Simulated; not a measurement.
Debugging energies of removing a hydrogen of C2H7ClSi, SMILES [SiH3]CCCl (unnamed code's Python interface).

The script, `c2h7clsi.py`:
```python
# -*- coding: utf-8 -*-
"""Cost of removing each kind of hydrogen from C2H7ClSi, fragments frozen."""

import dft as az


def energy_of(molecule, charge=0, unpaired=0):
    calc = (
        molecule
        .basis(gaussian="def2-TZVP")
        .functional("r2scan0")
    )
    if charge:
        calc = calc.charge(charge)
    if unpaired:
        calc = calc.spin("collinear", total=unpaired)
    report = calc.run(threads=1).report
    if report["published_state_doubts"]:
        print("  doubts:", report["published_state_doubts"])
    return report["free_energy_ev"]

GEOMETRY = """
Si    0.06280    1.47810    0.06260
C    -0.58140   -0.24060    0.21010
C     0.40840   -1.27780   -0.24610
Cl   -0.15430   -2.90700   -0.04010
H     0.35420    1.80360   -1.38310
H    -1.03870    2.48170    0.50200
H     1.25950    1.72070    0.87960
H    -0.81430   -0.39840    1.25090
H    -1.49170   -0.33120   -0.33650
H     0.71240   -1.15850   -1.26350
H     1.34850   -1.22740    0.38460
"""

def without(molecule, index):
    rest = az.Crystal.molecule()
    for i, site in enumerate(molecule.cartesian_sites):
        if i != index:
            rest = rest.atom(site.symbol, site.position_ang)
    return rest


def main():
    system = az.Crystal.molecule()
    for line in GEOMETRY.strip().splitlines():
        symbol, *xyz = line.split()
        system = system.atom(symbol, [float(v) for v in xyz])

    whole = energy_of(system, 0)
    hydrogen = energy_of(az.Crystal.molecule().atom("H", (0, 0, 0)), 0, 1)
    print(f"E(molecule) = {whole:.5f} eV, E(H) = {hydrogen:.5f} eV")
    for index in [6, 8, 10]:
        radical = energy_of(without(system, index), 0, 1)
        print(f"H{index}: homolysis {(radical + hydrogen - whole):.3f} eV")


if __name__ == "__main__":
    main()
```

Running `python c2h7clsi.py` prints:
```text
Traceback (most recent call last):
  File "c2h7clsi.py", line 59, in <module>
    main()
    ~~~~^^
  File "c2h7clsi.py", line 50, in main
    whole = energy_of(system, 0)
  File "c2h7clsi.py", line 10, in energy_of
    .basis(gaussian="def2-TZVP")
     ^^^^^
AttributeError: 'Crystal' object has no attribute 'basis'
```

Why does it end like this?

The fault: settings are called on the crystal, without .calculation(). Mended:

`c2h7clsi.py`:
```python
# -*- coding: utf-8 -*-
"""Cost of removing each kind of hydrogen from C2H7ClSi, fragments frozen."""

import dft as az


def energy_of(molecule, charge=0, unpaired=0):
    calc = (
        molecule.calculation()
        .basis(gaussian="def2-TZVP")
        .functional("r2scan0")
    )
    if charge:
        calc = calc.charge(charge)
    if unpaired:
        calc = calc.spin("collinear", total=unpaired)
    report = calc.run(threads=1).report
    if report["published_state_doubts"]:
        print("  doubts:", report["published_state_doubts"])
    return report["free_energy_ev"]

GEOMETRY = """
Si    0.06280    1.47810    0.06260
C    -0.58140   -0.24060    0.21010
C     0.40840   -1.27780   -0.24610
Cl   -0.15430   -2.90700   -0.04010
H     0.35420    1.80360   -1.38310
H    -1.03870    2.48170    0.50200
H     1.25950    1.72070    0.87960
H    -0.81430   -0.39840    1.25090
H    -1.49170   -0.33120   -0.33650
H     0.71240   -1.15850   -1.26350
H     1.34850   -1.22740    0.38460
"""

def without(molecule, index):
    rest = az.Crystal.molecule()
    for i, site in enumerate(molecule.cartesian_sites):
        if i != index:
            rest = rest.atom(site.symbol, site.position_ang)
    return rest


def main():
    system = az.Crystal.molecule()
    for line in GEOMETRY.strip().splitlines():
        symbol, *xyz = line.split()
        system = system.atom(symbol, [float(v) for v in xyz])

    whole = energy_of(system, 0)
    hydrogen = energy_of(az.Crystal.molecule().atom("H", (0, 0, 0)), 0, 1)
    print(f"E(molecule) = {whole:.5f} eV, E(H) = {hydrogen:.5f} eV")
    for index in [6, 8, 10]:
        radical = energy_of(without(system, index), 0, 1)
        print(f"H{index}: homolysis {(radical + hydrogen - whole):.3f} eV")


if __name__ == "__main__":
    main()
```

With that change:

`python c2h7clsi.py` gives:
```text
E(molecule) = -22586.47345 eV, E(H) = -13.60215 eV
H6: homolysis 4.040 eV
H8: homolysis 4.712 eV
H10: homolysis 4.389 eV
```

Notes:
- Total energies depend on the basis set; only differences at equal settings carry meaning.
- The geometry is a force-field or estimated start, not a minimum of this method, and the basis set is short of its limit. All parts are taken at fixed geometry, without zero-point energy.
- Timing: 54 s on 1 thread of Arm Neoverse V2 (shared host), peak memory 0.56 GiB.
